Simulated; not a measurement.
# Ta4GeIr: from a guess to a relaxed structure

Aim: relax a trial structure of Ta4GeIr and see where it ends.

Method: DFT PBE, scalar-relativistic, plane waves, PAW.

## 1. The system as given

It takes space group F-43m (No. 216, cubic). Conventional cell: a = 7.681 Å, b = 7.681 Å, c = 7.681 Å, α = 90.00°, β = 90.00°, γ = 90.00°. Around Ta (site symmetry 3m) lie 3 Ta at 2.21 Å. Ge (site symmetry -43m) has 12 Ta at 3.25 Å and 4 Ir at 3.33 Å in its first shell of neighbours. Around Ir (site symmetry -43m) lie 12 Ta at 3.15 Å and 4 Ge at 3.33 Å.

Coordinates:

```xyz
6
Lattice="0.0000 3.8407 3.8407 3.8407 0.0000 3.8407 3.8407 3.8407 0.0000" Properties=species:S:1:pos:R:3 pbc="T T T"
Ta    6.5422    6.5422    6.5422
Ta    4.9798    4.9798    6.5422
Ta    4.9798    6.5422    4.9798
Ta    6.5422    4.9798    4.9798
Ge    1.9203    1.9203    1.9203
Ir    3.8407    3.8407    3.8407
```

Recipe of the guess: random cell by space group and Wyckoff sites (F-43m, No. 216). The dimensions are guesses.

## 2. A first look at the guess

The input, input.yaml:

```yaml
crystal:
  lattice:
    - [0.0, 3.84068262, 3.84068262]
    - [3.84068262, 0.0, 3.84068262]
    - [3.84068262, 3.84068262, 0.0]
  atoms:
    - { symbol: Ta, position: [0.85170183, 0.85170183, 0.85170183] }
    - { symbol: Ta, position: [0.85170183, 0.85170183, 0.4448945] }
    - { symbol: Ta, position: [0.85170183, 0.4448945, 0.85170183] }
    - { symbol: Ta, position: [0.4448945, 0.85170183, 0.85170183] }
    - { symbol: Ge, position: [0.25, 0.25, 0.25] }
    - { symbol: Ir, position: [0.5, 0.5, 0.5] }
basis:
  ecutwfc: 420
kpoints:
  mp_grid: { grid: [4, 4, 4] }
hamiltonian:
  xc: pbe
scf:
  occupations: { method: gaussian, width: 0.1 }
  lower_state_search: "off"
output:
  forces: true
  stress: true
  eigenvalues: true
```

The run is started by

```bash
> dft run input.yaml --threads 1 --pin off --max-ram 2560MiB --backend cpu --events-out ev --progress --plain --runs-dir out
```

What it wrote (excerpt; [...] marks lines left out):

```text
[...]
SCF converged after 8 iterations
Free energy (F): -55946.102861 eV
[...]
E sigma→0 (E₀):  -55946.093422 eV
Entropy (-TS):   -0.018879 eV (-3.147 meV/atom)
Fermi energy:    16.821694 eV
[...]
--- Forces (eV/Å), atoms counted from 1 ---
  atom   1  Ta    11.63351051    11.63351051    11.63351051
  atom   2  Ta   -11.63351051   -11.63351051    11.63351051
  atom   3  Ta   -11.63351051    11.63351051   -11.63351051
  atom   4  Ta    11.63351051   -11.63351051   -11.63351051
  atom   5  Ge     0.00000000     0.00000000     0.00000000
  atom   6  Ir     0.00000000    -0.00000000    -0.00000000
[...]
--- Stress (GPa, compression-positive) ---
       34.483325       0.000000       0.000000
       -0.000000      34.483325      -0.000000
        0.000000      -0.000000      34.483325
  P = ⅓ Tr σ = 34.4833 GPa (344.833 kbar)
--- Band table (eV; the first three rows and the last of 8) ---
[...]
```

It took 7.5 s on 1 thread of Intel Xeon at 2.50GHz (Skylake/Cascade Lake), shared host; peak memory 0.39 GiB.

Read-out: pressure 34.5 GPa, largest force 20.15 eV/Å, gap on this mesh none (metal). A guess like this is first relaxed loosely on the coarse mesh.

## 3. A loose first relaxation

Changes to input.yaml since step 2:

```diff
@@ -25 +25,6 @@
   eigenvalues: true
+relax:
+  adjacent_minimum: "off"
+  f_tol: 0.04
+  max_steps: 70
+  cell: { stress_tol: 0.4 }
```

The run is started by

```bash
> dft run input.yaml --threads 1 --pin off --max-ram 2560MiB --backend cpu --events-out ev --progress --plain --runs-dir out
```

What it wrote:

```text
Warning: RAYON_NUM_THREADS=1 ignored (pool sized by the plan → 1); use --threads N
Engine: dft, x86_64-unknown-linux-gnu
Pseudopotentials: kind: paw
Pseudopotential: Ta, paw, valence charge 13, recommended cutoff 420 eV (normal), Ta.paw
Pseudopotential: Ge, paw, valence charge 14, recommended cutoff 420 eV (normal), Ge.paw
Pseudopotential: Ir, paw, valence charge 17, recommended cutoff 420 eV (normal), Ir.paw
Functional definition: PBE
  parameter kappa = 0.804
  parameter beta = 0.06672455060314922
  exchange = pbe_x(kappa = kappa, mu = beta*pi^2/3)
  correlation = pbe_c(beta = beta)
Crystal: 6 atoms, lattice volume = 113.307 Å³
Basis set: ecut = 420 eV, 2229 PW (Γ), exchange–correlation on 80×80×80 points (8 copies of the dense FFT grid, shifted against one another)
Bands: 50, of which v1, the nominal top of the filled ones, is band 42 counted from 1 (41 counted from 0)
Symmetry: 24 space group operations
Space group: F-43m (ITA 216), of the structure as read, at distance tolerance 4.8e-5 Å
k-points: 8 of 64 (time reversal used)
Non-local potential: Ta, projectors of the file, l = 0: 3, l = 1: 2, l = 2: 2, l = 3: 1
Non-local potential: Ge, projectors of the file, l = 0: 2, l = 1: 2, l = 2: 3, l = 3: 1
Non-local potential: Ir, projectors of the file, l = 0: 3, l = 1: 2, l = 2: 2, l = 3: 1
PAW form: soft (Blöchl's): semilocal exchange-correlation on the pseudo side does not see the compensation charge
PAW one-centre angular grid: Ta, 590 points (default); XC on 64 Gauss nodes
PAW one-centre angular grid: Ge, 590 points (default); XC on 64 Gauss nodes
PAW one-centre angular grid: Ir, 590 points (default); XC on 64 Gauss nodes
Initial density: superposition of atomic densities (neutral atoms: chi_scale 0, normalization atom), corrected by the library's trained network
Initial wavefunctions: pseudopotential atomic-orbital guess
Functional: x = pbe(κ = 0.804, μ = 0.2195149727645171), c = pbe(β = 0.06672455060314922)
SCF iter   1: F=—  HF=-55946.308660 eV  |F-HF|=—  |Δ(HF+E_count)|=         —  Δρ=2.22e-2  dr2=9.93e-1  ethr=1.77e-3  ⟨swp⟩=5.8  Hψ=1365  notcnv=0
preconditioner: auto → Resta (q_TF=auto, 2.590 Å⁻¹)  ε∞=16.5  [insulator: Δε(μ)=0.169 eV  Ē_g=5.088 eV  σ=0.100 eV  W_gap=0.77  n_scr=26 (ndim 8)  ℏωp=20.0 eV  f_vac=0.000  D(μ)=3.77/eV (n_scr^D=26)  ε∞_Penn≈16.5]
SCF iter   2: F=—  HF=-55946.158770 eV  |F-HF|=—  |Δ(HF+E_count)|=   1.50e-1  Δρ=1.19e-2  dr2=2.77e-1  ethr=1.20e-3  ⟨swp⟩=2.2  Hψ=502  notcnv=0  defer=16
SCF iter   3: F=—  HF=-55946.104374 eV  |F-HF|=—  |Δ(HF+E_count)|=   5.44e-2  Δρ=2.08e-3  dr2=3.76e-3  ethr=3.34e-4  ⟨swp⟩=2.4  Hψ=555  notcnv=0  defer=18
SCF iter   4: F=—  HF=-55946.103063 eV  |F-HF|=—  |Δ(HF+E_count)|=   1.31e-3  Δρ=1.02e-3  dr2=1.07e-3  ethr=4.53e-6  ⟨swp⟩=2.1  Hψ=559  notcnv=0  defer=16
SCF iter   5: F=—  HF=-55946.102867 eV  |F-HF|=—  |Δ(HF+E_count)|=   1.96e-4  Δρ=4.25e-4  dr2=1.70e-4  ethr=1.29e-6  ⟨swp⟩=2.0  Hψ=437  notcnv=0  defer=16
SCF iter   6: F=—  HF=-55946.102860 eV  |F-HF|=—  |Δ(HF+E_count)|=   6.86e-6  Δρ=1.06e-4  dr2=1.30e-5  ethr=2.05e-7  ⟨swp⟩=2.0  Hψ=435  notcnv=0  defer=16
SCF iter   7: F=—  HF=-55946.102861 eV  |F-HF|=—  |Δ(HF+E_count)|=   1.52e-6  Δρ=1.41e-5  dr2=2.02e-7  ethr=1.57e-8  ⟨swp⟩=2.0  Hψ=535  notcnv=0  defer=19
SCF iter   8: F=-55946.102861 eV  HF=-55946.102861 eV  |F-HF|=1.46e-9  |Δ(HF+E_count)|=   1.27e-8  Δρ=2.67e-6  dr2=7.02e-9  ethr=1.20e-10  ⟨swp⟩=10.5  Hψ=1552  notcnv=0
SCF 1 converged in 8 iterations: F = -55946.102861 eV  dr2 = 7.02e-9
relax step   1: F+E_penalty+E_count = -55946.10286122 eV  Δ(F+E_penalty+E_count) = +0.000e0 eV  max|allowed force component| = 1.163e1 eV/Å  Δτ_max = 0.0000 Å  P = +34.483 GPa  Ω = 113.307 Å³  (8 SCF iters, dr2 threshold 1.00e-7 eV, accepted)
Crystal: 6 atoms, lattice volume = 113.520 Å³
Initial density: handed on by an earlier stage of this run
Initial wavefunctions: those handed on with the density
SCF iter   1: F=—  HF=-55957.677541 eV  |F-HF|=—  |Δ(HF+E_count)|=         —  Δρ=5.63e-2  dr2=1.05e1  ethr=3.10e-3  ⟨swp⟩=8.0  Hψ=1452  notcnv=0
preconditioner: auto → Kerker (q_TF=auto, 2.590 Å⁻¹)  [metal: Δε(μ)=0.020 eV  Ē_g=4.932 eV  σ=0.100 eV  W_gap=0.11  n_scr=26 (ndim 8)  ℏωp=20.0 eV  f_vac=0.000  D(μ)=5.43/eV (n_scr^D=58)]
SCF iter   2: F=—  HF=-55956.042004 eV  |F-HF|=—  |Δ(HF+E_count)|=    1.64e0  Δρ=3.10e-2  dr2=3.16e0  ethr=3.10e-3  ⟨swp⟩=2.9  Hψ=667  notcnv=0  defer=18
SCF iter   3: F=—  HF=-55955.291031 eV  |F-HF|=—  |Δ(HF+E_count)|=   7.51e-1  Δρ=3.32e-3  dr2=1.26e-2  ethr=3.10e-3  ⟨swp⟩=2.9  Hψ=653  notcnv=0  defer=18
SCF iter   4: F=—  HF=-55955.290595 eV  |F-HF|=—  |Δ(HF+E_count)|=   4.37e-4  Δρ=1.46e-3  dr2=1.91e-3  ethr=1.52e-5  ⟨swp⟩=2.5  Hψ=681  notcnv=0  defer=16
SCF iter   5: F=—  HF=-55955.290305 eV  |F-HF|=—  |Δ(HF+E_count)|=   2.90e-4  Δρ=5.37e-4  dr2=3.45e-4  ethr=2.30e-6  ⟨swp⟩=2.0  Hψ=468  notcnv=0  defer=16
SCF iter   6: F=—  HF=-55955.290152 eV  |F-HF|=—  |Δ(HF+E_count)|=   1.53e-4  Δρ=1.47e-4  dr2=3.07e-5  ethr=4.16e-7  ⟨swp⟩=2.0  Hψ=544  notcnv=0  defer=16
SCF iter   7: F=—  HF=-55955.290145 eV  |F-HF|=—  |Δ(HF+E_count)|=   6.21e-6  Δρ=3.79e-5  dr2=2.43e-6  ethr=3.70e-8  ⟨swp⟩=2.2  Hψ=585  notcnv=0  defer=16
SCF iter   8: F=-55955.290145 eV  HF=-55955.290145 eV  |F-HF|=3.92e-8  |Δ(HF+E_count)|=   3.87e-7  Δρ=8.39e-6  dr2=9.79e-8  ethr=7.23e-10  ⟨swp⟩=12.1  Hψ=1642  notcnv=0
the search or the solves at the SCF's close seem to have found levels that the self-consistency loop had missed (the run counts 3). By its estimate they hold under 1e-12 electrons; where the run keeps them, the occupations were computed again with them
SCF 2 converged in 8 iterations: F = -55955.290145 eV  dr2 = 9.79e-8
relax step   2: F+E_penalty+E_count = -55955.29014506 eV  Δ(F+E_penalty+E_count) = -9.187e0 eV  max|allowed force component| = 3.271e0 eV/Å  Δτ_max = 0.1948 Å  P = +1.182 GPa  Ω = 113.520 Å³  energy of the carried Pulay correction = -8.102e-5 eV  (8 SCF iters, dr2 threshold 6.00e-7 eV, accepted)
Crystal: 6 atoms, lattice volume = 98.982 Å³
Basis set: ecut = 420 eV, 1917 PW (Γ), exchange–correlation on 80×80×80 points (8 copies of the dense FFT grid, shifted against one another)
SCF iter   1: F=—  HF=-55957.024324 eV  |F-HF|=—  |Δ(HF+E_count)|=         —  Δρ=4.83e-2  dr2=6.25e0  ethr=3.10e-3  ⟨swp⟩=8.5  Hψ=1532  notcnv=0
preconditioner: auto → Resta (q_TF=auto, 2.649 Å⁻¹)  ε∞=6.8  [insulator: Δε(μ)=0.107 eV  Ē_g=10.171 eV  σ=0.100 eV  W_gap=0.52  n_scr=26 (ndim 8)  ℏωp=24.5 eV  f_vac=0.000  D(μ)=6.78/eV (n_scr^D=64)  ε∞_Penn≈6.8]
SCF iter   2: F=—  HF=-55956.316667 eV  |F-HF|=—  |Δ(HF+E_count)|=   7.08e-1  Δρ=2.32e-2  dr2=1.42e0  ethr=3.10e-3  ⟨swp⟩=2.1  Hψ=577  notcnv=0  defer=18
SCF iter   3: F=—  HF=-55956.117719 eV  |F-HF|=—  |Δ(HF+E_count)|=   1.99e-1  Δρ=3.34e-3  dr2=1.75e-2  ethr=1.71e-3  ⟨swp⟩=2.1  Hψ=547  notcnv=0  defer=18
SCF iter   4: F=—  HF=-55956.115141 eV  |F-HF|=—  |Δ(HF+E_count)|=   2.58e-3  Δρ=1.57e-3  dr2=3.92e-3  ethr=2.11e-5  ⟨swp⟩=2.0  Hψ=512  notcnv=0  defer=18
SCF iter   5: F=—  HF=-55956.114573 eV  |F-HF|=—  |Δ(HF+E_count)|=   5.67e-4  Δρ=4.10e-4  dr2=1.26e-4  ethr=4.72e-6  ⟨swp⟩=2.0  Hψ=554  notcnv=0  defer=18
SCF iter   6: F=—  HF=-55956.114460 eV  |F-HF|=—  |Δ(HF+E_count)|=   1.13e-4  Δρ=1.05e-4  dr2=8.22e-6  ethr=1.52e-7  ⟨swp⟩=2.0  Hψ=552  notcnv=0  defer=18
SCF iter   7: F=-55956.114458 eV  HF=-55956.114459 eV  |F-HF|=5.35e-7  |Δ(HF+E_count)|=   1.54e-6  Δρ=2.01e-5  dr2=5.91e-7  ethr=7.23e-10  ⟨swp⟩=11.6  Hψ=1890  notcnv=0
SCF 3 converged in 7 iterations: F = -55956.114458 eV  dr2 = 5.91e-7
relax step   3: F+E_penalty+E_count = -55956.11445821 eV  Δ(F+E_penalty+E_count) = -8.243e-1 eV  max|allowed force component| = 1.965e-1 eV/Å  Δτ_max = 0.1308 Å  P = +20.594 GPa  Ω = 98.982 Å³  energy of the carried Pulay correction = +5.802e-3 eV  (7 SCF iters, dr2 threshold 6.00e-7 eV, accepted)
[... 12 lines left out ...]
relax step   4: F+E_penalty+E_count = -55956.65285532 eV  Δ(F+E_penalty+E_count) = -5.384e-1 eV  max|allowed force component| = 8.898e-1 eV/Å  Δτ_max = 0.0352 Å  P = +2.555 GPa  Ω = 108.487 Å³  energy of the carried Pulay correction = +1.869e-3 eV  (7 SCF iters, dr2 threshold 6.00e-7 eV, accepted)
[... 11 lines left out ...]
relax step   5: F+E_penalty+E_count = -55956.72665356 eV  Δ(F+E_penalty+E_count) = -7.380e-2 eV  max|allowed force component| = 2.910e-1 eV/Å  Δτ_max = 0.0393 Å  P = -2.397 GPa  Ω = 111.614 Å³  energy of the carried Pulay correction = +6.470e-4 eV  (6 SCF iters, dr2 threshold 6.00e-7 eV, accepted)
[... 10 lines left out ...]
relax step   6: F+E_penalty+E_count = -55956.75082832 eV  Δ(F+E_penalty+E_count) = -2.417e-2 eV  max|allowed force component| = 4.068e-3 eV/Å  Δτ_max = 0.0100 Å  P = -0.054 GPa  Ω = 109.914 Å³  energy of the carried Pulay correction = +1.307e-3 eV  (6 SCF iters, dr2 threshold 6.00e-7 eV, accepted)
Basis set: ecut = 420 eV, 2109 PW (Γ), exchange–correlation on 72×72×72 points (8 copies of the dense FFT grid, shifted against one another)
Initial wavefunctions: pseudopotential atomic-orbital guess (no wavefunctions were taken with the density)
iter 1 solved again at ethr=2.83e-7 eV; its pass at ethr=3.10e-3 eV (dr2=2.35e-4 eV) is discarded
SCF iter   1: F=—  HF=-55956.749728 eV  |F-HF|=—  |Δ(HF+E_count)|=         —  Δρ=5.97e-5  dr2=5.99e-7  ethr=2.83e-7  ⟨swp⟩=3.0  Hψ=2219  notcnv=0
preconditioner: auto → Kerker (q_TF=auto, 2.604 Å⁻¹)  [metal: Δε(μ)=0.066 eV  Ē_g=4.881 eV  σ=0.100 eV  W_gap=0.36  n_scr=26 (ndim 8)  ℏωp=20.3 eV  f_vac=0.000  D(μ)=6.82/eV (n_scr^D=64)]
SCF iter   2: F=—  HF=-55956.749737 eV  |F-HF|=—  |Δ(HF+E_count)|=   8.82e-6  Δρ=3.22e-5  dr2=1.89e-7  ethr=7.22e-10  ⟨swp⟩=2.0  Hψ=715  notcnv=0
SCF iter   3: F=—  HF=-55956.749737 eV  |F-HF|=—  |Δ(HF+E_count)|=   1.14e-7  Δρ=6.84e-6  dr2=1.21e-8  ethr=2.28e-10  ⟨swp⟩=2.0  Hψ=673  notcnv=0
iter 4 did not close the SCF: its close was put off for the readings that it lacked (scf_convergence_deferred on its scf_iter line)
SCF iter   4: F=-55956.749737 eV  HF=-55956.749737 eV  |F-HF|=4.73e-10  |Δ(HF+E_count)|=   1.75e-9  Δρ=1.45e-6  dr2=1.65e-9  ethr=1.45e-11  ⟨swp⟩=2.0  Hψ=677  notcnv=0
iter 5 did not close the SCF: its close was put off for the readings that it lacked (scf_convergence_deferred on its scf_iter line)
SCF iter   5: F=-55956.749737 eV  HF=-55956.749737 eV  |F-HF|=2.18e-11  |Δ(HF+E_count)|=  5.82e-11  Δρ=3.39e-7  dr2=1.12e-10  ethr=1.99e-12  ⟨swp⟩=2.0  Hψ=558  notcnv=0
SCF iter   6: F=-55956.749737 eV  HF=-55956.749737 eV  |F-HF|=7.28e-12  |Δ(HF+E_count)|=  2.18e-11  Δρ=6.89e-8  dr2=5.70e-12  ethr=1.00e-12  ⟨swp⟩=2.4  Hψ=1205  notcnv=0
SCF 7 converged in 6 iterations: F = -55956.749737 eV  dr2 = 5.70e-12
relax step   7: F+E_penalty+E_count = -55956.74973673 eV  Δ(F+E_penalty+E_count) = +1.092e-3 eV  max|allowed force component| = 4.130e-3 eV/Å  Δτ_max = 0.0000 Å  P = -0.069 GPa  Ω = 109.914 Å³  stress off target by 6.88e-2 GPa  SCF on the basis re-selected at this cell (its energy is not comparable with the rows above)  (6 SCF iters)
basis re-selected at this cell: Δ(F+E_penalty+E_count) = +1.092e-3 eV, ΔP = -0.014 GPa vs the last step (what re-selecting the basis moved, of the pressure what is left beyond the Pulay correction that the steps carried, after the strain that the cell walked since its last selection, with what the two solves' SCF thresholds leave and, on support functions, any second-order correction that the steps lacked; it is no measure of the basis error at this ecutwfc). The dense FFT grid was sized anew with the basis: this SCF ran on 36×36×36 points, the steps before it on 40×40×40, so part of this shift can come from that change (see relax.cell in the input reference). This SCF's stress stands 6.88e-2 GPa from its target on what of the cell is left free (relax.cell.stress_tol is 4.00e-1 GPa) and its largest allowed force component is 4.13e-3 eV/Å (relax.f_tol is 4.00e-2 eV/Å): within both
SCF converged after 6 iterations
Free energy (F): -55956.749737 eV
Harris-Foulkes:  -55956.749737 eV  (|F-HF|=7.28e-12)
Internal energy: -55956.715623 eV  (E = F + TS)
E sigma→0 (E₀):  -55956.732680 eV
Entropy (-TS):   -0.034114 eV (-5.686 meV/atom)
Fermi energy:    17.527700 eV
--- Per-component energies (eV) ---
  E_band       = -728.167778
  E_kinetic    = 2197.660805
  E_local      = -5888.514539  (includes V_loc(G=0)·N_el)
  E_nonlocal   = 554.143664
  E_hartree    = 2291.657639
  E_xc         = -1215.406822
  E_vxc        = -1178.242571  (∫ρ·V_xc dr)
  E_paw        = -44830.444409  (= ΣΔE_a)
  E_vpaw       = -996.531437  (= ΣTr[D̂ρ^β])
  E_aug_tail   = 0.001106  (compensation charges beyond the density's cutoff)
  E_ewald      = -9065.813068
  E_smearing   = -0.034114  (= −TS)
  E_closure    = -0.000000  (closes the sum)
  Σ components = -55956.749737   (vs F -55956.749737, Δ=0.00e0)
--- Forces (eV/Å), atoms counted from 1 ---
  atom   1  Ta    -0.00413048    -0.00413048    -0.00413048
  atom   2  Ta     0.00413048     0.00413048    -0.00413048
  atom   3  Ta     0.00413048    -0.00413048     0.00413048
  atom   4  Ta    -0.00413048     0.00413048     0.00413048
  atom   5  Ge     0.00000000     0.00000000     0.00000000
  atom   6  Ir    -0.00000000    -0.00000000    -0.00000000
  max |Σ_I F_I| component: 1.13e-16 eV/Å
--- Stress (GPa, compression-positive) ---
       -0.068842       0.000000       0.000000
        0.000000      -0.068842      -0.000000
        0.000000      -0.000000      -0.068842
  P = ⅓ Tr σ = -0.0688 GPa (-0.688 kbar)
--- Band table (eV; the first three rows and the last of 8) ---
  k-point 0: bands = ["-74.4184", "-50.1021", "-49.8860", "-49.8860", "-49.8860", "-31.2446", "-31.2446", "-31.2446", "-17.9136", "-17.1312", "-17.1312", "-17.1312", "-16.8872", "-16.8872", "-16.1313", "-16.1313", "-16.1313", "-15.7017", "-15.7017", "-15.7017", "-7.1962", "-7.1962", "-7.1906", "-7.1906", "-7.1906", "7.4590", "11.2861", "13.2784", "13.2784", "13.2784", "13.5279", "13.5279", "13.5279", "14.6931", "14.9361", "14.9361", "16.0200", "16.0200", "16.0256", "16.0256", "16.0256", "18.8861", "18.8861", "18.8861", "21.0501", "21.0501", "21.0501", "21.3980", "21.3980", "21.3980"]
  k-point 1: bands = ["-74.4184", "-50.0799", "-49.9088", "-49.8860", "-49.8860", "-31.2446", "-31.2446", "-31.2445", "-17.7443", "-17.0628", "-17.0610", "-17.0610", "-16.8286", "-16.8286", "-16.2467", "-16.2467", "-16.1312", "-15.9978", "-15.7340", "-15.7340", "-7.1965", "-7.1965", "-7.1909", "-7.1906", "-7.1906", "7.9188", "11.3637", "12.6153", "13.4040", "13.4040", "13.6844", "14.0879", "14.0879", "14.9211", "14.9211", "15.5877", "15.8336", "15.8336", "16.4556", "16.4556", "16.5037", "17.8427", "18.4586", "18.4586", "19.7131", "20.1536", "20.1536", "20.8803", "21.1421", "21.1421"]
  k-point 2: bands = ["-74.4184", "-50.0492", "-49.9402", "-49.8859", "-49.8859", "-31.2446", "-31.2446", "-31.2443", "-17.5688", "-17.0140", "-17.0140", "-16.7685", "-16.6091", "-16.6091", "-16.5254", "-16.5083", "-16.5083", "-16.1310", "-15.7578", "-15.7578", "-7.1968", "-7.1968", "-7.1912", "-7.1906", "-7.1906", "8.5114", "11.0267", "12.5372", "13.6343", "13.6343", "14.2224", "14.4215", "14.4215", "15.2413", "15.2413", "15.6178", "15.8606", "15.8606", "16.6431", "16.6431", "16.7518", "17.4157", "18.3851", "18.3851", "18.8756", "18.8756", "18.9381", "20.7244", "21.0154", "21.0154"]
  k-point 7: bands = ["-74.4184", "-50.0024", "-49.9875", "-49.8859", "-49.8859", "-31.2446", "-31.2446", "-31.2444", "-17.1776", "-17.1336", "-16.9104", "-16.8968", "-16.6279", "-16.6058", "-16.5758", "-16.5634", "-16.2877", "-16.2839", "-15.8874", "-15.8861", "-7.1973", "-7.1968", "-7.1909", "-7.1908", "-7.1908", "8.7433", "12.3080", "12.4069", "12.7542", "14.3149", "14.3492", "14.5728", "14.6109", "15.0566", "15.1251", "15.4524", "15.6925", "15.7262", "16.1674", "16.5283", "17.1258", "17.3631", "17.8733", "18.4347", "18.5449", "18.9190", "19.1937", "19.8741", "20.2817", "20.4561"]
--- Relaxed structure (6 steps of the walk, 6 accepted, 1 SCFs on fresh bases) ---
  F+E_penalty+E_count = -55956.74973673 eV   max|allowed force component| = 4.130e-3 eV/Å   (the final SCF, on the basis selected at the relaxed cell)
  cell:  # Å, volume = 109.9141 Å³
    - [5.927709545138511e-33, 3.8019621232935927, 3.8019621232935927]
    - [3.8019621232935927, 5.7280851521774176e-33, 3.8019621232935927]
    - [3.8019621232935927, 3.8019621232935927, 1.1103702796480726e-32]
  atoms:
    - { symbol: Ta, position: [0.8757297331630206, 0.8757297331630206, 0.8757297331630206] }
    - { symbol: Ta, position: [0.8757297331630206, 0.8757297331630206, 0.3728108005109382] }
    - { symbol: Ta, position: [0.8757297331630206, 0.3728108005109382, 0.8757297331630206] }
    - { symbol: Ta, position: [0.3728108005109382, 0.8757297331630206, 0.8757297331630206] }
    - { symbol: Ge, position: [0.25, 0.25, 0.25] }
    - { symbol: Ir, position: [0.5, 0.5, 0.5] }
```

Wall time 58 s (1 thread of Intel Xeon at 2.50GHz (Skylake/Cascade Lake), shared host); peak memory 0.42 GiB.

The steps of the relaxation:

```
step  E - E(step 1) (eV/cell)  largest force component (eV/Å)  pressure (GPa)  volume (Å³)
   1                   0.0000                         11.6335           34.48       113.31
   2                  -9.1873                          3.2713            1.18       113.52
   3                 -10.0116                          0.1965           20.59        98.98
   4                 -10.5500                          0.8898            2.55       108.49
   5                 -10.6238                          0.2910           -2.40       111.61
   6                 -10.6480                          0.0041           -0.05       109.91
   7                 -10.6469                          0.0041           -0.07       109.91
```

Step 1 is the start. Step 7 repeats the geometry before it on a plane-wave basis chosen anew for that cell, so its energy need not be comparable with the rows above.

Lengths and angles in the start's conventional setting:

|  | before | after | change |
| --- | --- | --- | --- |
| a (Å) | 7.681 | 7.604 | -1.0 % |
| b (Å) | 7.681 | 7.604 | -1.0 % |
| c (Å) | 7.681 | 7.604 | -1.0 % |
| volume (Å³/atom) | 18.88 | 18.32 | -3.0 % |
| shortest distance (Å) | 2.210 | 2.673 | +21.0 % |
| space group (0.01 Å) | F-43m | F-43m | same |

The run keeps the 24 symmetry operations of the start, so it could not have lowered the symmetry.

(Continued in part 2 of 2.)
